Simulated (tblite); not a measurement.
**GFN1-xTB run of CH3AlClFO (SMILES C[O][Al]([F])[Cl])**

Aim: the energy difference between two shapes of CH3AlClFO at GFN1-xTB, from 2 runs. 

The results are computed with tblite 0.8.0.

35 further runs of the same task are left out: 35 set aside as unsound or not needed.

**1. Starting point**

CH3AlClFO has 8 atoms, charge 0, and is taken as a singlet. SMILES: `C[O][Al]([F])[Cl]`. The shape was relaxed beforehand at GFN1-xTB. This is one conformer, not always the lowest.

Bond lengths: C1–O2 1.425 Å, O2–Al3 1.670 Å, Al3–F4 1.630 Å, Al3–Cl5 2.050 Å, C1–H6 1.097 Å, C1–H7 1.097 Å, C1–H8 1.098 Å. Angles: C1–O2–Al3 152.2°, O2–Al3–F4 113.9°, O2–Al3–Cl5 127.5°, F4–Al3–Cl5 118.6°, O2–C1–H6 109.6°, O2–C1–H7 109.6°, O2–C1–H8 112.2°, H6–C1–H7 108.6°, H6–C1–H8 108.3°, H7–C1–H8 108.3°.

**2. Vibrational wavenumbers at GFN1-xTB**

Contents of input.xyz:

```xyz
8
start geometry
C     -0.654693    -0.371479     1.156105
O      0.213466    -0.381053     0.026336
Al     0.847805     0.310155    -1.355758
F      1.969838    -0.609684    -2.098516
Cl     0.371686     2.128699    -2.173971
H     -0.063589    -0.459536     2.075683
H     -1.342669    -1.223691     1.099663
H     -1.249645     0.549689     1.214558
```

Contents of run.py:

```python
import json
import numpy as np
from tblite.interface import Calculator
from tblite.interface import symbols_to_numbers
from ase.data import atomic_masses

symbols = list(map(str, np.loadtxt("input.xyz", skiprows=2, usecols=0, dtype=str, ndmin=1)))
numbers = np.array(symbols_to_numbers(symbols))
positions = np.loadtxt("input.xyz", skiprows=2, usecols=(1, 2, 3), ndmin=2) / 0.52917721

tb = Calculator("GFN1-xTB", numbers, positions, charge=0, uhf=0)
tb.set("verbosity", 0)
tb.set("accuracy", 0.01)
wfn = tb.singlepoint()
h = 0.005  # bohr
n = positions.size
H, D = np.zeros((n, n)), np.zeros((n, 3))
for a in range(n):
    g, d = [], []
    for sign in (1, -1):
        x = positions.ravel().copy()
        x[a] += sign * h
        tb.update(x.reshape(-1, 3))
        y = tb.singlepoint()
        g.append(y.get('gradient').ravel())
        d.append(y.get('dipole'))
    H[a], D[a] = (g[0] - g[1]) / (2 * h), (d[0] - d[1]) / (2 * h)
mass = np.repeat(atomic_masses[numbers], 3)
H = (H + H.T) / 2 / np.sqrt(np.outer(mass, mass))
# project out translations and rotations
com = positions - atomic_masses[numbers] @ positions / atomic_masses[numbers].sum()
T = [np.tile(v, len(numbers)) for v in np.eye(3)] + [np.cross(com, v).ravel() for v in np.eye(3)]
U, sv, _ = np.linalg.svd((np.array(T) * np.sqrt(mass)).T)
Q = U[:, (sv > 1e-3 * sv.max()).sum():]
w, V = np.linalg.eigh(Q.T @ H @ Q)
freq = np.sign(w) * np.sqrt(np.abs(w)) * 5140.487
inten = (((Q @ V).T / np.sqrt(mass)) @ D) ** 2
inten = inten.sum(axis=1) * 974.88
print(f"E = {wfn.get('energy'):.8f} Eh, max gradient {np.abs(wfn.get('gradient')).max():.2e} Eh/bohr")
print("mode   frequency/cm^-1   IR/(km/mol)")
for i, (v, s) in enumerate(zip(freq, inten), 1):
    print(f"{i:4d} {v:14.2f} {s:14.3f}")
zpe = freq[freq > 0].sum() / 2 / 219474.63
print(f"imaginary modes: {(freq < -10).sum()}, zero-point energy {zpe:.6f} Eh = {zpe * 2625.4996:.4f} kJ/mol")
out = {k: np.asarray(wfn.get(k)).tolist() for k in ("energy", "gradient", "charges", "dipole", "orbital-energies", "orbital-occupations")}
out.update(symbols=symbols, positions=(positions * 0.529177210903).tolist(), frequencies=freq.tolist(), intensities=inten.tolist(), zpe=zpe)
json.dump(out, open("results.json", "w"))
```

Run with:

```console
python run.py
```

What it wrote:

```text
E = -19.29747034 Eh, max gradient 2.06e-05 Eh/bohr
mode   frequency/cm^-1   IR/(km/mol)
   1          51.38          0.112
   2          62.47          1.904
   3         104.97         29.346
   4         145.27         94.720
   5         161.55         34.858
   6         198.06         42.219
   7         447.58          3.671
   8         668.67        238.444
   9         730.89        181.345
  10        1166.85        208.937
  11        1178.48          0.060
  12        1180.26         53.415
  13        1448.31          1.386
  14        1475.09          4.849
  15        1480.53          4.864
  16        2961.60         47.830
  17        2989.75         43.882
  18        3005.18         36.535
imaginary modes: 0, zero-point energy 0.044326 Eh = 116.3781 kJ/mol
```

Wall time 0.89 s (1 thread of Intel Xeon at 2.50GHz (Skylake/Cascade Lake), shared host).

**3. The distorted shape: energy and forces at GFN1-xTB**

Contents of script.py:

```python
import json
import numpy as np
from ase import Atom, Atoms
from tblite.ase import TBLite
from ase.units import kcal, mol as mol_
from ase.units import Debye

molecule = Atoms([
    Atom("C", (-0.903251, -0.253640, 1.389021)),
    Atom("O", (0.309000, -0.603600, 0.074200)),
    Atom("Al", (0.868700, 0.181400, -1.280700)),
    Atom("F", (2.009500, -0.538900, -2.203500)),
    Atom("Cl", (0.159600, 2.052200, -1.836800)),
    Atom("H", (-0.405151, -0.266640, 2.362521)),
    Atom("H", (-1.677951, -1.025640, 1.391321)),
    Atom("H", (-1.387251, 0.720960, 1.261721)),
])
start = molecule.get_positions()

molecule.calc = TBLite(
    method="GFN1-xTB",
    multiplicity=1,
    accuracy=0.1,
    spin_polarization=1.0,
    verbosity=0,
)
print(f"E: {molecule.get_potential_energy() / (kcal / mol_):.6f} kcal/mol")
print(f"Dipole: {np.linalg.norm(molecule.get_dipole_moment()) / Debye:.4f} D")
print("Charges:", np.round(molecule.get_charges(), 4))
print("Forces (eV/angstrom):")
for a, F in zip(molecule, molecule.get_forces()):
    print(f"{a.symbol:<2} {F[0]:11.6f} {F[1]:11.6f} {F[2]:11.6f}")
json.dump(dict(energy=molecule.get_potential_energy(), forces=molecule.get_forces().tolist(), dipole=molecule.get_dipole_moment().tolist(), charges=molecule.get_charges().tolist(),
               symbols=molecule.get_chemical_symbols(), start=start.tolist(), final=molecule.positions.tolist()), open("results.json", "w"))
```

Run with:

```console
python script.py
```

What it wrote:

```text
E: -12074.445320 kcal/mol
Dipole: 3.8570 D
Charges: [ 0.1498 -0.5039  0.632  -0.3215 -0.127   0.0586  0.0586  0.0534]
Forces (eV/angstrom):
C     2.068643   -0.589401   -2.253662
O    -3.440504    0.815590    3.873780
Al   -0.162378    0.411073   -0.113897
F    -0.093854   -0.008450    0.129402
Cl    0.142103   -0.222177   -0.009512
H     0.457099   -0.118263   -0.597800
H     0.530334   -0.073471   -0.542653
H     0.498557   -0.214902   -0.485657
```

It took 0.29 s on 1 thread of Intel Xeon at 2.50GHz (Skylake/Cascade Lake), shared host.

**4. Outcome**

At GFN1-xTB:

| quantity | value |
| --- | --- |
| first shape: total energy | -19.29747 Eh |
| first shape: dipole moment | 2.81 D |
| first shape: HOMO energy | -12.62 eV |
| first shape: LUMO energy | -7.96 eV |
| first shape: HOMO–LUMO gap | 4.66 eV |
| first shape: largest force on an atom | 0.002 eV/Å |
| first shape: lowest harmonic wavenumber | 51 cm⁻¹ |
| first shape: highest harmonic wavenumber | 3005 cm⁻¹ |
| first shape: zero-point energy | 116.4 kJ/mol |
| distorted shape: total energy | -19.24185 Eh |
| distorted shape: dipole moment | 3.86 D |
| distorted shape: largest force on an atom | 5.245 eV/Å |
| energy change with the atoms displaced | 1.513 eV |

What this shows: With the atoms displaced the energy rises by 1.51 eV (35 kcal/mol). All 18 modes (first shape) are real, so the shape is a minimum at this level. Mulliken charges (distorted shape) run from -0.50 on O2 to +0.63 on Al3.
